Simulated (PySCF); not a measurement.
# C5H8Si: NMR shifts at several levels of theory, part 2 of 2

PySCF 2.14.0. Atoms count from 0. Earlier steps stand in the parts before.

## Step 8: NMR shieldings: OPBE/pcSseg-1

What the job is given:

```
{"job": {"kind": "nmr", "xc": "OPBE", "basis": "pcSseg-1", "pop": false}, "charge": 0, "multiplicity": 1}
C      2.987176    -0.601908    -0.307614
C      1.826061    -0.276922    -0.441570
C      0.444150     0.110328    -0.573663
C     -0.663309    -0.924762    -0.203474
C     -1.796469     0.020922     0.266431
Si    -0.444345     1.292014     0.645367
H      4.015008    -0.889997    -0.193508
H      0.252270     0.497835    -1.590890
H     -0.307133    -1.540738     0.637606
H     -0.925409    -1.613817    -1.023040
H     -2.422971     0.351095    -0.577703
H     -2.452683    -0.366159     1.057373
H      0.098948     1.199610     2.032833
H     -0.618546     2.727507     0.264054
```

Level: GIAO OPBE/pcSseg-1 NMR shielding, non-relativistic, gas phase.

The log of the run:

```text
coarse grid: 12016 points
cycle   1  E = -484.4846593560  dE =  4.631e-01  |g| = 5.360e-01  |ddm| = 3.635e+00
cycle   2  E = -484.3884027899  dE =  9.626e-02  |g| = 7.833e-01  |ddm| = 1.620e+00
cycle   3  E = -484.5637137450  dE = -1.753e-01  |g| = 1.343e-01  |ddm| = 1.100e+00
cycle   4  E = -484.5669323318  dE = -3.219e-03  |g| = 8.321e-02  |ddm| = 1.957e-01
cycle   5  E = -484.5685593541  dE = -1.627e-03  |g| = 3.061e-02  |ddm| = 7.931e-02
cycle   6  E = -484.5687928884  dE = -2.335e-04  |g| = 5.266e-03  |ddm| = 3.055e-02
cycle   7  E = -484.5688011290  dE = -8.241e-06  |g| = 1.470e-03  |ddm| = 9.407e-03
final grid: 110944 points
cycle   8  E = -484.5881817812  dE = -1.425e-04  |g| = 9.195e-03  |ddm| = 8.793e-02
cycle   9  E = -484.5881529367  dE =  2.884e-05  |g| = 1.295e-02  |ddm| = 2.417e-02
cycle  10  E = -484.5881959176  dE = -4.298e-05  |g| = 4.035e-03  |ddm| = 1.680e-02
cycle  11  E = -484.5881981032  dE = -2.186e-06  |g| = 2.822e-03  |ddm| = 5.013e-03
cycle  12  E = -484.5882001581  dE = -2.055e-06  |g| = 3.029e-04  |ddm| = 2.218e-03
cycle  13  E = -484.5882001828  dE = -2.470e-08  |g| = 5.934e-05  |ddm| = 4.642e-04
cycle  14  E = -484.5882001837  dE = -9.306e-10  |g| = 1.632e-05  |ddm| = 1.029e-04
converged SCF energy = -484.5882001837

GIAO shielding tensors (ppm)
atom      isotropic    diamagn.    paramagn.     s11        s22        s33       span
  0 C      116.937     254.751    -137.813     48.885     56.820    245.107    196.221
  1 C      102.491     250.287    -147.796      5.973      8.209    293.291    287.318
  2 C      167.444     255.278     -87.834    141.834    169.130    191.368     49.534
  3 C      152.286     250.468     -98.182    131.125    151.862    173.871     42.746
  4 C      176.494     253.259     -76.765    157.278    178.785    193.419     36.142
  5 Si     379.081     879.599    -500.518    354.934    355.620    426.690     71.756
  6 H       29.364      34.122      -4.758     24.420     24.553     39.120     14.700
  7 H       28.742      29.659      -0.917     24.069     29.393     32.766      8.697
  8 H       28.900      31.088      -2.188     25.814     28.463     32.424      6.609
  9 H       28.510      30.030      -1.520     24.010     26.610     34.909     10.899
 10 H       30.014      29.943       0.071     26.648     27.702     35.691      9.043
 11 H       30.239      29.431       0.808     25.790     27.183     37.743     11.953
 12 H       26.434      28.193      -1.759     24.268     25.026     30.007      5.739
 13 H       26.153      27.903      -1.750     23.055     23.786     31.617      8.563
```

It took 31 s on 1 thread of Arm Neoverse N1, shared host; peak memory 0.81 GiB.

This run: δ C1 82.6, C0 68.2, C3 32.8, C2 17.7, H13 5.08, H12 4.80 ppm.

## Step 9: Shielding tensors: KT2/pcSseg-1

Settings changed since step 8:

```diff
@@ -1,2 +1,2 @@
-{"job": {"kind": "nmr", "xc": "OPBE", "basis": "pcSseg-1", "pop": false}, "charge": 0, "multiplicity": 1}
+{"job": {"kind": "nmr", "xc": "KT2", "basis": "pcSseg-1", "pop": false}, "charge": 0, "multiplicity": 1}
 C      2.987176    -0.601908    -0.307614
```

Level: GIAO KT2/pcSseg-1 NMR shielding, non-relativistic, gas phase.

The log of the run:

```text
coarse grid: 12016 points
cycle   1  E = -490.6381063266  dE =  5.076e-01  |g| = 5.246e-01  |ddm| = 3.603e+00
cycle   2  E = -490.5393541823  dE =  9.875e-02  |g| = 7.753e-01  |ddm| = 1.574e+00
cycle   3  E = -490.7131214135  dE = -1.738e-01  |g| = 1.375e-01  |ddm| = 1.076e+00
cycle   4  E = -490.7164605592  dE = -3.339e-03  |g| = 8.604e-02  |ddm| = 2.135e-01
cycle   5  E = -490.7183239329  dE = -1.863e-03  |g| = 2.630e-02  |ddm| = 8.606e-02
cycle   6  E = -490.7185026992  dE = -1.788e-04  |g| = 4.998e-03  |ddm| = 2.995e-02
cycle   7  E = -490.7185098566  dE = -7.157e-06  |g| = 1.343e-03  |ddm| = 8.635e-03
final grid: 110944 points
cycle   8  E = -490.7430270957  dE = -1.580e-04  |g| = 1.813e-02  |ddm| = 1.033e-01
cycle   9  E = -490.7429030428  dE =  1.241e-04  |g| = 2.659e-02  |ddm| = 4.404e-02
cycle  10  E = -490.7430816611  dE = -1.786e-04  |g| = 8.279e-03  |ddm| = 3.374e-02
cycle  11  E = -490.7430980185  dE = -1.636e-05  |g| = 2.969e-03  |ddm| = 8.851e-03
cycle  12  E = -490.7431003346  dE = -2.316e-06  |g| = 5.671e-04  |ddm| = 2.992e-03
cycle  13  E = -490.7431004252  dE = -9.064e-08  |g| = 6.184e-05  |ddm| = 7.999e-04
cycle  14  E = -490.7431004262  dE = -1.036e-09  |g| = 2.573e-05  |ddm| = 1.305e-04
cycle  15  E = -490.7431004264  dE = -1.758e-10  |g| = 6.520e-06  |ddm| = 3.618e-05
converged SCF energy = -490.7431004264

GIAO shielding tensors (ppm)
atom      isotropic    diamagn.    paramagn.     s11        s22        s33       span
  0 C      117.673     259.103    -141.429     51.828     59.933    241.260    189.433
  1 C      103.083     248.051    -144.968      6.556      8.801    293.893    287.337
  2 C      163.609     258.717     -95.108    136.891    166.372    187.564     50.672
  3 C      146.910     251.450    -104.540    122.431    147.592    170.709     48.278
  4 C      173.911     253.681     -79.770    153.598    175.629    192.506     38.908
  5 Si     377.426     881.717    -504.290    340.165    360.141    431.973     91.807
  6 H       29.127      34.068      -4.941     24.209     24.345     38.827     14.618
  7 H       28.586      29.405      -0.819     24.050     29.424     32.284      8.234
  8 H       28.801      31.448      -2.647     25.776     28.662     31.966      6.190
  9 H       28.356      30.026      -1.670     23.933     26.551     34.582     10.648
 10 H       29.948      29.972      -0.024     26.754     27.731     35.359      8.604
 11 H       30.167      29.459       0.708     25.791     27.261     37.448     11.656
 12 H       26.324      28.413      -2.088     24.115     25.039     29.819      5.704
 13 H       26.011      27.994      -1.983     22.833     23.683     31.515      8.682
```

It took 36 s on 1 thread of Arm Neoverse N1, shared host; peak memory 0.79 GiB.

This run: δ C1 80.1, C0 65.5, C3 36.3, C2 19.6, H13 5.17, H12 4.85 ppm.

## Step 10: Nuclear shieldings: KT3/pcSseg-1

Settings changed since step 9:

```diff
@@ -1,2 +1,2 @@
-{"job": {"kind": "nmr", "xc": "KT2", "basis": "pcSseg-1", "pop": false}, "charge": 0, "multiplicity": 1}
+{"job": {"kind": "nmr", "xc": "KT3", "basis": "pcSseg-1", "pop": false}, "charge": 0, "multiplicity": 1}
 C      2.987176    -0.601908    -0.307614
```

Method: GIAO KT3/pcSseg-1 NMR shielding, non-relativistic, gas phase.

The log of the run:

```text
coarse grid: 12016 points
cycle   1  E = -490.1400889985  dE =  4.920e-01  |g| = 5.437e-01  |ddm| = 3.618e+00
cycle   2  E = -490.0366201133  dE =  1.035e-01  |g| = 7.967e-01  |ddm| = 1.689e+00
cycle   3  E = -490.2216505336  dE = -1.850e-01  |g| = 1.419e-01  |ddm| = 1.150e+00
cycle   4  E = -490.2251455727  dE = -3.495e-03  |g| = 8.987e-02  |ddm| = 2.125e-01
cycle   5  E = -490.2271541243  dE = -2.009e-03  |g| = 2.763e-02  |ddm| = 8.510e-02
cycle   6  E = -490.2273492699  dE = -1.951e-04  |g| = 5.052e-03  |ddm| = 3.018e-02
cycle   7  E = -490.2273566877  dE = -7.418e-06  |g| = 1.328e-03  |ddm| = 8.865e-03
final grid: 110944 points
cycle   8  E = -490.2459875074  dE = -1.655e-04  |g| = 1.116e-02  |ddm| = 1.024e-01
cycle   9  E = -490.2459752355  dE =  1.227e-05  |g| = 1.047e-02  |ddm| = 1.725e-02
cycle  10  E = -490.2459937263  dE = -1.849e-05  |g| = 5.474e-03  |ddm| = 1.557e-02
cycle  11  E = -490.2460007033  dE = -6.977e-06  |g| = 2.211e-03  |ddm| = 5.792e-03
cycle  12  E = -490.2460020513  dE = -1.348e-06  |g| = 2.614e-04  |ddm| = 2.084e-03
cycle  13  E = -490.2460020692  dE = -1.791e-08  |g| = 6.364e-05  |ddm| = 3.888e-04
cycle  14  E = -490.2460020702  dE = -1.061e-09  |g| = 1.272e-05  |ddm| = 8.920e-05
cycle  15  E = -490.2460020703  dE = -4.457e-11  |g| = 3.876e-06  |ddm| = 2.179e-05
converged SCF energy = -490.2460020703

GIAO shielding tensors (ppm)
atom      isotropic    diamagn.    paramagn.     s11        s22        s33       span
  0 C      119.430     255.885    -136.455     53.774     61.524    242.992    189.218
  1 C      104.561     249.107    -144.547      8.806     11.149    293.728    284.921
  2 C      162.705     256.980     -94.274    136.920    165.329    185.866     48.946
  3 C      146.686     250.543    -103.857    123.738    146.598    169.722     45.983
  4 C      172.367     253.012     -80.646    152.784    173.765    190.551     37.767
  5 Si     383.812     881.084    -497.272    352.564    365.108    433.764     81.200
  6 H       29.332      34.580      -5.248     24.425     24.554     39.017     14.592
  7 H       28.809      29.829      -1.020     24.237     29.658     32.532      8.295
  8 H       29.007      31.508      -2.501     26.019     28.789     32.214      6.195
  9 H       28.536      30.109      -1.572     24.196     26.770     34.644     10.448
 10 H       30.118      30.110       0.008     26.926     27.962     35.467      8.541
 11 H       30.313      29.586       0.727     26.029     27.444     37.464     11.435
 12 H       26.687      28.716      -2.029     24.532     25.330     30.198      5.666
 13 H       26.362      28.268      -1.905     23.259     24.045     31.783      8.524
```

Run time: 31 s. Hardware: 1 thread of Arm Neoverse N1, shared host; peak memory 0.79 GiB.

In short: δ C1 77.7, C0 62.9, C3 35.6, C2 19.6, H13 4.96, H12 4.63 ppm.

## Step 11: Shielding tensors: B97-D/pcSseg-1

Settings changed since step 10:

```diff
@@ -1,2 +1,2 @@
-{"job": {"kind": "nmr", "xc": "KT3", "basis": "pcSseg-1", "pop": false}, "charge": 0, "multiplicity": 1}
+{"job": {"kind": "nmr", "xc": "B97-D", "basis": "pcSseg-1", "pop": false}, "charge": 0, "multiplicity": 1}
 C      2.987176    -0.601908    -0.307614
```

Level: GIAO B97-D/pcSseg-1 NMR shielding, non-relativistic, gas phase.

The log of the run:

```text
coarse grid: 12016 points
cycle   1  E = -484.4275105706  dE =  4.627e-01  |g| = 5.595e-01  |ddm| = 3.644e+00
cycle   2  E = -484.3150502060  dE =  1.125e-01  |g| = 8.318e-01  |ddm| = 1.606e+00
cycle   3  E = -484.5127962897  dE = -1.977e-01  |g| = 1.304e-01  |ddm| = 1.116e+00
cycle   4  E = -484.5158935571  dE = -3.097e-03  |g| = 8.136e-02  |ddm| = 2.010e-01
cycle   5  E = -484.5174184685  dE = -1.525e-03  |g| = 3.273e-02  |ddm| = 8.125e-02
cycle   6  E = -484.5176869659  dE = -2.685e-04  |g| = 6.021e-03  |ddm| = 3.204e-02
cycle   7  E = -484.5176975750  dE = -1.061e-05  |g| = 1.327e-03  |ddm| = 9.582e-03
cycle   8  E = -484.5176980642  dE = -4.893e-07  |g| = 3.006e-04  |ddm| = 1.901e-03
final grid: 110944 points
cycle   9  E = -484.5480806720  dE = -7.406e-05  |g| = 1.062e-02  |ddm| = 5.506e-02
cycle  10  E = -484.5480332389  dE =  4.743e-05  |g| = 1.629e-02  |ddm| = 2.668e-02
cycle  11  E = -484.5480988140  dE = -6.558e-05  |g| = 5.489e-03  |ddm| = 1.963e-02
cycle  12  E = -484.5481060461  dE = -7.232e-06  |g| = 1.759e-03  |ddm| = 5.245e-03
cycle  13  E = -484.5481068169  dE = -7.708e-07  |g| = 3.764e-04  |ddm| = 1.656e-03
cycle  14  E = -484.5481068560  dE = -3.908e-08  |g| = 4.444e-05  |ddm| = 4.963e-04
cycle  15  E = -484.5481068565  dE = -4.936e-10  |g| = 2.223e-05  |ddm| = 8.480e-05
converged SCF energy = -484.5481068565

GIAO shielding tensors (ppm)
atom      isotropic    diamagn.    paramagn.     s11        s22        s33       span
  0 C      112.884     257.691    -144.807     43.901     52.401    242.350    198.449
  1 C       96.981     250.667    -153.685     -2.560     -0.001    293.504    296.065
  2 C      160.472     256.861     -96.389    134.810    163.102    183.504     48.694
  3 C      143.964     250.017    -106.053    122.231    143.019    166.643     44.412
  4 C      169.652     252.628     -82.976    150.085    171.419    187.452     37.367
  5 Si     365.607     879.857    -514.250    337.734    345.191    413.896     76.162
  6 H       29.596      33.916      -4.320     24.802     24.920     39.067     14.265
  7 H       29.022      29.585      -0.563     24.496     29.920     32.649      8.152
  8 H       29.130      31.547      -2.416     26.117     28.912     32.362      6.246
  9 H       28.655      29.968      -1.313     24.377     26.940     34.648     10.272
 10 H       30.265      30.031       0.234     27.090     28.140     35.565      8.475
 11 H       30.432      29.490       0.942     26.183     27.604     37.508     11.325
 12 H       26.761      28.924      -2.163     24.595     25.381     30.306      5.711
 13 H       26.426      28.384      -1.958     23.366     24.074     31.838      8.472
```

It took 30 s on 1 thread of Arm Neoverse N1, shared host; peak memory 0.79 GiB.

In short: δ C1 82.2, C0 66.3, C3 35.2, C2 18.7, H13 4.98, H12 4.65 ppm.

## Step 12: NMR shieldings: B3LYP/pcSseg-1

Settings changed since step 11:

```diff
@@ -1,2 +1,2 @@
-{"job": {"kind": "nmr", "xc": "B97-D", "basis": "pcSseg-1", "pop": false}, "charge": 0, "multiplicity": 1}
+{"job": {"kind": "nmr", "xc": "B3LYP", "basis": "pcSseg-1", "pop": false}, "charge": 0, "multiplicity": 1}
 C      2.987176    -0.601908    -0.307614
```

Method: GIAO B3LYP/pcSseg-1 NMR shielding, non-relativistic, gas phase.

The log of the run:

```text
coarse grid: 12016 points
cycle   1  E = -484.6333653087  dE =  5.787e-01  |g| = 4.712e-01  |ddm| = 3.572e+00
cycle   2  E = -484.6113047059  dE =  2.206e-02  |g| = 5.453e-01  |ddm| = 1.169e+00
cycle   3  E = -484.6928252006  dE = -8.152e-02  |g| = 6.620e-02  |ddm| = 6.385e-01
cycle   4  E = -484.6937100928  dE = -8.849e-04  |g| = 3.383e-02  |ddm| = 1.008e-01
cycle   5  E = -484.6939384035  dE = -2.283e-04  |g| = 1.775e-02  |ddm| = 3.893e-02
cycle   6  E = -484.6940147487  dE = -7.635e-05  |g| = 3.873e-03  |ddm| = 1.498e-02
cycle   7  E = -484.6940185892  dE = -3.841e-06  |g| = 4.872e-04  |ddm| = 4.347e-03
final grid: 110944 points
cycle   8  E = -484.7411641069  dE = -2.250e-05  |g| = 4.357e-03  |ddm| = 2.860e-02
cycle   9  E = -484.7411595852  dE =  4.522e-06  |g| = 5.967e-03  |ddm| = 1.021e-02
cycle  10  E = -484.7411688253  dE = -9.240e-06  |g| = 1.192e-03  |ddm| = 6.382e-03
cycle  11  E = -484.7411691548  dE = -3.294e-07  |g| = 3.689e-04  |ddm| = 1.096e-03
cycle  12  E = -484.7411691867  dE = -3.197e-08  |g| = 8.727e-05  |ddm| = 3.582e-04
cycle  13  E = -484.7411691887  dE = -1.922e-09  |g| = 1.660e-05  |ddm| = 1.058e-04
cycle  14  E = -484.7411691887  dE = -6.935e-11  |g| = 4.314e-06  |ddm| = 2.471e-05
converged SCF energy = -484.7411691887

GIAO shielding tensors (ppm)
atom      isotropic    diamagn.    paramagn.     s11        s22        s33       span
  0 C      107.813     258.897    -151.083     36.161     45.067    242.212    206.051
  1 C       92.441     252.278    -159.838    -11.491     -8.672    297.485    308.975
  2 C      161.538     255.935     -94.398    135.848    164.767    183.999     48.151
  3 C      145.179     249.500    -104.321    123.918    143.790    167.830     43.912
  4 C      170.525     252.648     -82.122    150.575    172.574    188.427     37.852
  5 Si     357.018     878.688    -521.669    328.891    336.469    405.694     76.803
  6 H       29.526      33.325      -3.799     24.690     24.806     39.082     14.392
  7 H       29.145      29.438      -0.293     24.506     29.943     32.986      8.480
  8 H       29.201      31.457      -2.256     26.074     28.864     32.666      6.593
  9 H       28.708      29.961      -1.252     24.356     26.919     34.850     10.494
 10 H       30.302      30.077       0.224     27.000     28.079     35.826      8.826
 11 H       30.459      29.527       0.932     26.098     27.533     37.745     11.647
 12 H       26.744      28.738      -1.994     24.525     25.281     30.425      5.900
 13 H       26.469      28.234      -1.765     23.393     24.042     31.971      8.578
```

Wall time 20 s (1 thread of Arm Neoverse N1, shared host); peak memory 0.86 GiB.

This run: δ C1 86.8, C0 71.4, C3 34.1, C2 17.7, H13 4.91, H12 4.64 ppm.

## Step 13: Run by run: NMR shifts

Shifts (ppm) of some atoms, chosen among heavy atoms and hydrogens apart, with basis size and wall time:

```csv
run,C1,C0,C3,C2,H13,H7,Si5,functions,time
HF/pcSseg-1,85.6,77.3,27.5,10.1,4.49,1.73,-17.3,149,11 s
LDA/pcSseg-1,93.0,76.6,34.3,18.7,5.38,2.57,-18.5,149,25 s
PBE/pcSseg-1,86.7,70.6,34.8,18.8,5.17,2.47,-19.7,149,31 s
BLYP/pcSseg-1,85.7,68.1,36.3,19.9,5.06,2.40,-20.9,149,31 s
BP86/pcSseg-1,86.5,70.6,35.0,18.9,5.16,2.45,-18.7,149,31 s
OPBE/pcSseg-1,82.6,68.2,32.8,17.7,5.08,2.49,-18.8,149,31 s
KT2/pcSseg-1,80.1,65.5,36.3,19.6,5.17,2.59,-16.4,149,36 s
KT3/pcSseg-1,77.7,62.9,35.6,19.6,4.96,2.51,-18.3,149,31 s
B97-D/pcSseg-1,82.2,66.3,35.2,18.7,4.98,2.39,-18.4,149,30 s
B3LYP/pcSseg-1,86.8,71.4,34.1,17.7,4.91,2.24,-19.2,149,20 s
```

## Step 14: What came out

This closing draws on all 2 parts.

```
                             quantity                                               value
                          point group                                                  C1
 rotational constants (main isotopes)                                5.99, 1.95, 1.60 GHz
 13C shifts against TMS (HF/pcSseg-1)                     85.6, 77.3, 27.5, 10.1, 6.0 ppm
  1H shifts against TMS (HF/pcSseg-1)  4.49, 4.40, 2.49, 2.48, 1.92, 1.73, 0.86, 0.82 ppm
29Si shifts against TMS (HF/pcSseg-1)                                           -17.3 ppm
             range of the shift of C1                                    77.7 to 93.0 ppm
```

Single values in the summary come from the first run of each kind that ended normally (HF/pcSseg-1), which need not be the best level. The optimisation took 11 steps and gained 0.269 eV; among the close pairs (by a distance rule), C2–C3 changed most, from 1.509 to 1.560 Å. No frequency check was run at this level, so the end point may be a saddle. At HF/pcSseg-1: Shielding is most anisotropic at C1 (span 307 ppm, paramagnetic term -152 ppm). In ppm, C1 moves most: its shift spreads over 15.2 ppm, from 77.7 (KT3/pcSseg-1) to 93.0 (LDA/pcSseg-1).
